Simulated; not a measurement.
# AlSi3: a trial structure relaxed, part 3 of 3

Where does AlSi3 go from the start given, BiF3 (D0_3) type (Fm-3m, No. 225)?

DFT PBE, scalar-relativistic, plane waves, PAW.

## 5. The relaxation (candidate A)

input.yaml reads:

```yaml
crystal:
  lattice:
    - [0.0, 3.1204013842, 3.1204013842]
    - [3.1204013842, 0.0, 3.1204013842]
    - [3.1204013842, 3.1204013842, 0.0]
  atoms:
    - { symbol: Al, position: [0.0, 0.0, 0.0] }
    - { symbol: Si, position: [0.5, 0.5, 0.5] }
    - { symbol: Si, position: [0.25, 0.25, 0.25] }
    - { symbol: Si, position: [0.75, 0.75, 0.75] }
basis:
  ecutwfc: 420
kpoints:
  mp_grid: { grid: [14, 14, 14] }
hamiltonian:
  xc: pbe
scf:
  occupations: { method: gaussian, width: 0.1 }
output:
  forces: true
  stress: true
  eigenvalues: true
  write_density: true
  write_potential: true
  elf: true
  volumetric_format: npy
relax:
  adjacent_minimum: "off"
  f_tol: 0.01
  max_steps: 80
  cell: { stress_tol: 0.05 }
```

Launch:

```sh
dft run input.yaml --threads 1 --pin off --max-ram 2560MiB --backend cpu --events-out ev --progress --plain --runs-dir out
```

The log of the run:

```text
Warning: RAYON_NUM_THREADS=1 ignored (pool sized by the plan → 1); use --threads N
Engine: dft, aarch64-unknown-linux-gnu
Pseudopotentials: kind: paw
Pseudopotential: Al, paw, valence charge 3, recommended cutoff 420 eV (normal), Al.paw
Pseudopotential: Si, paw, valence charge 4, recommended cutoff 420 eV (normal), Si.paw
Functional definition: PBE
  parameter kappa = 0.804
  parameter beta = 0.06672455060314922
  exchange = pbe_x(kappa = kappa, mu = beta*pi^2/3)
  correlation = pbe_c(beta = beta)
Crystal: 4 atoms, lattice volume = 60.766 Å³
Basis set: ecut = 420 eV, 1243 PW (Γ), exchange–correlation on 60×60×60 points (8 copies of the dense FFT grid, shifted against one another)
Bands: 12, of which v1, the nominal top of the filled ones, is band 8 counted from 1 (7 counted from 0)
Symmetry: 48 space group operations
Space group: Fm-3m (ITA 225), of the structure as read, at distance tolerance 3.9e-5 Å
k-points: 104 of 2744
Non-local potential: Al, projectors of the file, l = 0: 2, l = 1: 2, l = 2: 1
Non-local potential: Si, projectors of the file, l = 0: 2, l = 1: 2, l = 2: 2
PAW form: soft (Blöchl's): semilocal exchange-correlation on the pseudo side does not see the compensation charge
PAW one-centre angular grid: Al, 110 points (default); XC on 64 Gauss nodes
PAW one-centre angular grid: Si, 110 points (default); XC on 64 Gauss nodes
Initial density: superposition of atomic densities (neutral atoms: chi_scale 0, normalization atom), corrected by the library's trained network
Initial wavefunctions: pseudopotential atomic-orbital guess
Functional: x = pbe(κ = 0.804, μ = 0.2195149727645171), c = pbe(β = 0.06672455060314922)
SCF iter   1: F=—  HF=-2443.299742 eV  |F-HF|=—  |Δ(HF+E_count)|=         —  Δρ=1.29e-3  dr2=1.17e-3  ethr=1.77e-3  ⟨swp⟩=6.5  Hψ=18928  notcnv=0  defer=10
automatic band count: the SCF goes on with 16 bands, as 12 were too few: the levels above may hold too much charge
preconditioner: auto → Kerker (q_TF=auto, 2.161 Å⁻¹)  [metal: Δε(μ)=0.022 eV  Ē_g=9.792 eV  σ=0.100 eV  W_gap=0.12  n_scr=14 (ndim 8)  ℏωp=18.4 eV  f_vac=0.000  D(μ)=1.63/eV (n_scr^D=14)]
SCF iter   2: F=—  HF=-2443.299915 eV  |F-HF|=—  |Δ(HF+E_count)|=   1.73e-4  Δρ=7.47e-4  dr2=3.74e-4  ethr=7.79e-6  ⟨swp⟩=2.2  Hψ=2886  notcnv=0  defer=21
SCF iter   3: F=—  HF=-2443.299921 eV  |F-HF|=—  |Δ(HF+E_count)|=   6.45e-6  Δρ=7.24e-5  dr2=4.11e-6  ethr=2.49e-6  ⟨swp⟩=2.5  Hψ=2157  notcnv=0  defer=21
SCF iter   4: F=—  HF=-2443.299959 eV  |F-HF|=—  |Δ(HF+E_count)|=   3.76e-5  Δρ=2.71e-5  dr2=5.00e-7  ethr=2.74e-8  ⟨swp⟩=2.1  Hψ=2098  notcnv=0  defer=21
iter 5 did not close the SCF: its close was put off for the readings that it lacked (scf_convergence_deferred on its scf_iter line)
SCF iter   5: F=-2443.299959 eV  HF=-2443.299959 eV  |F-HF|=1.01e-8  |Δ(HF+E_count)|=   1.06e-7  Δρ=5.30e-6  dr2=2.05e-8  ethr=3.33e-9  ⟨swp⟩=2.0  Hψ=2112  notcnv=0  defer=21
SCF iter   6: F=-2443.299959 eV  HF=-2443.299959 eV  |F-HF|=1.62e-10  |Δ(HF+E_count)|=   5.77e-9  Δρ=6.34e-7  dr2=2.76e-10  ethr=1.37e-10  ⟨swp⟩=8.3  Hψ=9369  notcnv=0
SCF 1 converged in 6 iterations: F = -2443.299959 eV  dr2 = 2.76e-10
relax step   1: F+E_penalty+E_count = -2443.29995858 eV  Δ(F+E_penalty+E_count) = +0.000e0 eV  max|allowed force component| = 1.041e-17 eV/Å  Δτ_max = 0.0000 Å  P = +0.433 GPa  Ω = 60.766 Å³  (6 SCF iters, dr2 threshold 1.00e-7 eV, accepted)
Crystal: 4 atoms, lattice volume = 61.048 Å³
Bands: 16, of which v1, the nominal top of the filled ones, is band 8 counted from 1 (7 counted from 0)
Initial density: handed on by an earlier stage of this run
Initial wavefunctions: those handed on with the density
iter 1 solved again at ethr=4.79e-8 eV; its pass at ethr=3.10e-3 eV (dr2=7.19e-6 eV) is discarded
SCF iter   1: F=—  HF=-2443.300278 eV  |F-HF|=—  |Δ(HF+E_count)|=         —  Δρ=1.07e-4  dr2=7.16e-6  ethr=4.79e-8  ⟨swp⟩=2.0  Hψ=11095  notcnv=0
preconditioner: auto → Kerker (q_TF=auto, 2.159 Å⁻¹)  [metal: Δε(μ)=0.021 eV  Ē_g=9.762 eV  σ=0.100 eV  W_gap=0.12  n_scr=14 (ndim 8)  ℏωp=18.4 eV  f_vac=0.000  D(μ)=1.59/eV (n_scr^D=14)]
SCF iter   2: F=—  HF=-2443.300310 eV  |F-HF|=—  |Δ(HF+E_count)|=   3.21e-5  Δρ=6.78e-5  dr2=2.87e-6  ethr=4.78e-8  ⟨swp⟩=1.0  Hψ=1664  notcnv=0
SCF iter   3: F=-2443.300308 eV  HF=-2443.300308 eV  |F-HF|=4.97e-8  |Δ(HF+E_count)|=   2.06e-6  Δρ=9.91e-6  dr2=7.30e-8  ethr=2.67e-9  ⟨swp⟩=6.0  Hψ=8382  notcnv=0
SCF 2 converged in 3 iterations: F = -2443.300308 eV  dr2 = 7.30e-8
relax step   2: F+E_penalty+E_count = -2443.30030786 eV  Δ(F+E_penalty+E_count) = -3.493e-4 eV  max|allowed force component| = 2.059e-16 eV/Å  Δτ_max = 0.0000 Å  P = +0.035 GPa  Ω = 61.048 Å³  energy of the carried Pulay correction = -6.167e-5 eV  (3 SCF iters, dr2 threshold 4.00e-7 eV, accepted)
Initial wavefunctions: pseudopotential atomic-orbital guess (no wavefunctions were taken with the density)
iter 1 solved again at ethr=3.41e-8 eV; its pass at ethr=3.10e-3 eV (dr2=5.11e-6 eV) is discarded
SCF iter   1: F=—  HF=-2443.300338 eV  |F-HF|=—  |Δ(HF+E_count)|=         —  Δρ=1.08e-5  dr2=8.38e-8  ethr=3.41e-8  ⟨swp⟩=3.0  Hψ=14876  notcnv=0
SCF iter   2: F=—  HF=-2443.300375 eV  |F-HF|=—  |Δ(HF+E_count)|=   3.70e-5  Δρ=6.46e-6  dr2=2.80e-8  ethr=5.58e-10  ⟨swp⟩=2.8  Hψ=2446  notcnv=0
SCF iter   3: F=—  HF=-2443.300375 eV  |F-HF|=—  |Δ(HF+E_count)|=   1.29e-8  Δρ=1.04e-6  dr2=8.67e-10  ethr=1.87e-10  ⟨swp⟩=2.0  Hψ=2461  notcnv=0
SCF iter   4: F=-2443.300375 eV  HF=-2443.300375 eV  |F-HF|=4.09e-12  |Δ(HF+E_count)|=  3.77e-10  Δρ=2.29e-7  dr2=2.64e-11  ethr=1.00e-12  ⟨swp⟩=4.2  Hψ=6789  notcnv=0
SCF 3 converged in 4 iterations: F = -2443.300375 eV  dr2 = 2.64e-11
relax step   3: F+E_penalty+E_count = -2443.30037503 eV  Δ(F+E_penalty+E_count) = -6.717e-5 eV  max|allowed force component| = 1.931e-16 eV/Å  Δτ_max = 0.0000 Å  P = +0.038 GPa  Ω = 61.048 Å³  stress off target by 3.76e-2 GPa  SCF on the basis re-selected at this cell (its energy is not comparable with the rows above)  (4 SCF iters)
basis re-selected at this cell: Δ(F+E_penalty+E_count) = -6.717e-5 eV, ΔP = +0.002 GPa vs the last step (what re-selecting the basis moved, of the pressure what is left beyond the Pulay correction that the steps carried, after the strain that the cell walked since its last selection, with what the two solves' SCF thresholds leave and, on support functions, any second-order correction that the steps lacked; it is no measure of the basis error at this ecutwfc). This SCF's stress stands 3.76e-2 GPa from its target on what of the cell is left free (relax.cell.stress_tol is 5.00e-2 GPa) and its largest allowed force component is 1.93e-16 eV/Å (relax.f_tol is 1.00e-2 eV/Å): within both
SCF converged after 4 iterations
Free energy (F): -2443.300375 eV
Harris-Foulkes:  -2443.300375 eV  (|F-HF|=4.09e-12)
Internal energy: -2443.292404 eV  (E = F + TS)
E sigma→0 (E₀):  -2443.296390 eV
Entropy (-TS):   -0.007971 eV (-1.993 meV/atom)
Fermi energy:    9.624209 eV
--- Per-component energies (eV) ---
  E_band       = 65.332941
  E_kinetic    = 143.951280
  E_local      = 7.551835  (includes V_loc(G=0)·N_el)
  E_nonlocal   = 86.991517
  E_hartree    = 3.841292
  E_xc         = -207.260748
  E_vxc        = -171.685694  (∫ρ·V_xc dr)
  E_paw        = -2003.582665  (= ΣΔE_a)
  E_vpaw       = -9.158612  (= ΣTr[D̂ρ^β])
  E_aug_tail   = 0.000021  (compensation charges beyond the density's cutoff)
  E_ewald      = -474.784936
  E_smearing   = -0.007971  (= −TS)
  E_closure    = 0.000000  (closes the sum)
  Σ components = -2443.300375   (vs F -2443.300375, Δ=0.00e0)
--- Forces (eV/Å), atoms counted from 1 ---
  atom   1  Al    -0.00000000     0.00000000    -0.00000000
  atom   2  Si     0.00000000    -0.00000000     0.00000000
  atom   3  Si     0.00000000     0.00000000     0.00000000
  atom   4  Si    -0.00000000    -0.00000000    -0.00000000
  max |Σ_I F_I| component: 2.78e-17 eV/Å
--- Stress (GPa, compression-positive) ---
        0.037604      -0.000000      -0.000000
       -0.000000       0.037604      -0.000000
       -0.000000      -0.000000       0.037604
  P = ⅓ Tr σ = 0.0376 GPa (0.376 kbar)
--- Band table (eV; the first three rows and the last of 104) ---
  k-point 0: bands = ["-3.7998", "5.9146", "6.9294", "6.9294", "6.9294", "7.4301", "7.4301", "7.4301", "7.4627", "9.8874", "9.8874", "9.8874", "12.1908", "12.1908", "12.5559", "21.6316"]
  k-point 1: bands = ["-3.7435", "5.3023", "6.3925", "6.6824", "6.6824", "7.4647", "7.7531", "7.7531", "8.7337", "9.6022", "9.6022", "9.6543", "12.6133", "12.6133", "12.9208", "20.6030"]
  k-point 2: bands = ["-3.5746", "4.1244", "5.9722", "6.3705", "6.3705", "7.9201", "8.1843", "8.1843", "9.1818", "9.1818", "9.2366", "10.3003", "13.5527", "13.5527", "13.7748", "19.3059"]
  k-point 103: bands = ["0.2913", "0.3764", "0.8018", "1.9688", "6.9624", "7.7332", "8.4260", "9.2336", "13.0799", "13.5368", "13.9773", "14.3306", "16.1788", "16.2415", "16.6171", "17.0515"]
--- Relaxed structure (2 steps of the walk, 2 accepted, 1 SCFs on fresh bases) ---
  F+E_penalty+E_count = -2443.30037503 eV   max|allowed force component| = 1.931e-16 eV/Å   (the final SCF, on the basis selected at the relaxed cell)
  cell:  # Å, volume = 61.0481 Å³
    - [-1.0190744065791179e-34, 3.1252210973834313, 3.1252210973834313]
    - [3.1252210973834313, 5.732293537007539e-35, 3.1252210973834313]
    - [3.1252210973834313, 3.1252210973834313, 6.369215041119487e-36]
  atoms:
    - { symbol: Al, position: [-1.0865394401178705e-34, 1.3340646971861427e-34, 4.7254821803942874e-35] }
    - { symbol: Si, position: [0.49999999999999994, 0.49999999999999994, 0.49999999999999994] }
    - { symbol: Si, position: [0.24999999999999997, 0.24999999999999997, 0.24999999999999997] }
    - { symbol: Si, position: [0.75, 0.75, 0.75] }
```

It took 21 s on 1 thread of Arm Neoverse V1, shared host; peak memory 0.4 GiB.

Step by step:

```
step  E - E(step 1) (eV/cell)  largest force component (eV/Å)  pressure (GPa)  volume (Å³)
   1                   0.0000                          0.0000            0.43        60.77
   2                  -0.0003                          0.0000            0.04        61.05
   3                  -0.0004                          0.0000            0.04        61.05
```

Step 1 is the start. Step 3 repeats the geometry before it on a plane-wave basis chosen anew for that cell, so its energy need not be comparable with the rows above.

Lengths and angles in the start's conventional setting:

|  | before | after | change |
| --- | --- | --- | --- |
| a (Å) | 6.241 | 6.250 | +0.2 % |
| b (Å) | 6.241 | 6.250 | +0.2 % |
| c (Å) | 6.241 | 6.250 | +0.2 % |
| volume (Å³/atom) | 15.19 | 15.26 | +0.5 % |
| shortest distance (Å) | 2.702 | 2.707 | +0.2 % |
| space group (0.01 Å) | Fm-3m | Fm-3m | same |

Forces and stress were held to the start's 48 operations: a distortion of lower symmetry was not tested.

The maps below are laid out on this run's own conventional cell (a, b, c = 6.250, 6.250, 6.250 Å).

Density in a lattice plane of the grid's cell (edges 6.25 and 6.25 Å, at 0.000 of the third edge), which holds Al and Si.

Values in e/Å³, 12 rows by 12 columns:
```
0.11 0.18 0.20 0.17 0.26 0.37 0.28 0.37 0.26 0.17 0.20 0.18
0.19 0.20 0.18 0.17 0.20 0.26 0.29 0.26 0.20 0.17 0.18 0.20
0.17 0.17 0.17 0.18 0.17 0.17 0.17 0.17 0.17 0.18 0.17 0.17
0.29 0.26 0.20 0.17 0.18 0.20 0.19 0.20 0.18 0.17 0.20 0.26
0.28 0.37 0.26 0.17 0.20 0.18 0.11 0.18 0.20 0.17 0.26 0.37
0.06 0.28 0.29 0.17 0.19 0.11 0.07 0.11 0.19 0.17 0.29 0.28
0.28 0.37 0.26 0.17 0.20 0.18 0.11 0.18 0.20 0.17 0.26 0.37
0.29 0.26 0.20 0.17 0.18 0.20 0.19 0.20 0.18 0.17 0.20 0.26
0.17 0.17 0.17 0.18 0.17 0.17 0.17 0.17 0.17 0.18 0.17 0.17
0.19 0.20 0.18 0.17 0.20 0.26 0.29 0.26 0.20 0.17 0.18 0.20
0.11 0.18 0.20 0.17 0.26 0.37 0.28 0.37 0.26 0.17 0.20 0.18
0.07 0.11 0.19 0.17 0.29 0.28 0.06 0.28 0.29 0.17 0.19 0.11
```
Columns run along the first of these edges and rows up along the second, over one cell in 12 and 12 even steps from the bottom left corner. Atoms in the plane (fractional): Al at (0.00, 0.00), Al at (0.50, 0.50), Si at (0.00, 0.50), Si at (0.50, 1.00).

ELF in the same plane.

Values, 12 rows by 12 columns:
```
0.07 0.33 0.46 0.29 0.53 0.63 0.46 0.64 0.53 0.29 0.46 0.33
0.43 0.46 0.37 0.28 0.36 0.53 0.59 0.53 0.36 0.28 0.37 0.46
0.29 0.29 0.28 0.27 0.28 0.29 0.29 0.29 0.28 0.27 0.28 0.29
0.59 0.53 0.36 0.28 0.37 0.46 0.43 0.46 0.37 0.28 0.36 0.53
0.46 0.63 0.53 0.29 0.46 0.33 0.07 0.33 0.46 0.29 0.53 0.64
0.73 0.46 0.59 0.29 0.43 0.07 0.29 0.07 0.43 0.29 0.59 0.46
0.46 0.64 0.53 0.29 0.46 0.33 0.07 0.33 0.46 0.29 0.53 0.63
0.59 0.53 0.36 0.28 0.37 0.46 0.43 0.46 0.37 0.28 0.36 0.53
0.29 0.29 0.28 0.27 0.28 0.29 0.29 0.29 0.28 0.27 0.28 0.29
0.43 0.46 0.37 0.28 0.36 0.53 0.59 0.53 0.36 0.28 0.37 0.46
0.07 0.33 0.46 0.29 0.53 0.64 0.46 0.63 0.53 0.29 0.46 0.33
0.29 0.07 0.43 0.29 0.59 0.46 0.73 0.46 0.59 0.29 0.43 0.07
```
Columns run along the first of these edges and rows up along the second, over one cell in 12 and 12 even steps from the bottom left corner. Atoms in the plane (fractional): Al at (0.00, 0.00), Al at (0.50, 0.50), Si at (0.00, 0.50), Si at (0.50, 1.00).

Both are smooth fields of the valence electrons: close to the nuclei they are not physical.

Maxima of ELF outside the ion cores: 0.76 on the Si–Al line, 1.0 Å from Si; 0.72 on the Si–Si line, 0.9 Å from Si.

## 6. The same system, input altered

Edit input.yaml of step 5 so:

```diff
@@ -18,10 +18,7 @@
   occupations: { method: gaussian, width: 0.1 }
+  max_iter: 75
 output:
   forces: true
+  eigenvalues: true
   stress: true
-  eigenvalues: true
-  write_density: true
-  write_potential: true
-  elf: true
-  volumetric_format: npy
 relax:
@@ -31 +28,2 @@
   cell: { stress_tol: 0.05 }
+total_charge: 6
```

Launch:

```sh
dft run input.yaml --threads 1 --pin off --max-ram 2560MiB --backend cpu --events-out ev --progress --plain --runs-dir out
```

The log of the run, shortened:

```text
Warning: RAYON_NUM_THREADS=1 ignored (pool sized by the plan → 1); use --threads N
[...]
[... 4 set-up lines as earlier in the session ...]
[...]
Crystal: 4 atoms, lattice volume = 60.766 Å³
[...]
  cell:  # Å, volume = 141.2547 Å³
    - [5.063526837282151e-34, 4.133560671071531, 4.133560671071531]
    - [4.133560671071531, -1.942611467133603e-34, 4.133560671071531]
    - [4.133560671071531, 4.133560671071531, 8.279979553455333e-34]
  atoms:
    - { symbol: Al, position: [-7.403054502593043e-34, 6.7987071216990795e-34, 3.5909244477120385e-34] }
    - { symbol: Si, position: [0.5, 0.5, 0.5] }
    - { symbol: Si, position: [0.25, 0.25, 0.25] }
    - { symbol: Si, position: [0.75, 0.75, 0.75] }
```

It took 75 s on 1 thread of Arm Neoverse V1, shared host; peak memory 0.47 GiB.

## 7. A look at that input

This run ends as converged. That alone doesn't make the input a sound one.

The suspect setting: total_charge is 6. The typed charge changes the electron count, so this is no longer the system that was meant.

The way back: delete total_charge (the default then holds).

| run | ending | energy change | pressure (GPa) | gap (eV) | force (eV/Å) | cycles | time |
| --- | --- | --- | --- | --- | --- | --- | --- |
| step 5 | converged | - | 0.0 | 0.00 | 0.00 | - | 21 s |
| altered | converged | not comparable | 0.0 | 0.00 | 0.00 | - | 75 s |

Total energies don't compare across a change of charge; the final volume goes from 61.05 to 141.25 Å³. A charged periodic cell is neutralised by a uniform background, so its energy and pressure also depend on the cell's size.

## 8. What came out

This closing draws on all 3 parts.

Formation energies count from the elements, computed with the same settings in runs not shown here.

Rows marked E are candidates relaxed earlier by the same steps.

| candidate | start | space group at the end | atoms | volume (Å³/atom) | energy above the lowest (meV/atom) | gap on the mesh (eV) | formation energy (eV/atom) |
| --- | --- | --- | --- | --- | --- | --- | --- |
| E1 | TiAl3 (D0_22) type (I4/mmm, No. 139) | I4/mmm | 4 | 14.86 | 0.0 | 0.00 | +0.367 |
| A | BiF3 (D0_3) type (Fm-3m, No. 225) | Fm-3m | 4 | 15.26 | 42.1 | 0.00 | +0.409 |
| E2 | A15 type (Pm-3n, No. 223) | Pm-3n | 8 | 15.23 | 55.5 | 0.00 | +0.422 |

**Reading.** E1 (I4/mmm) is lowest, 42 meV/atom under A. The ranking holds among these candidates alone. The lowest formation energy here, +0.37 eV/atom, is positive, so the elements lie lower than the structures tried; another structure of the compound can lie lower.
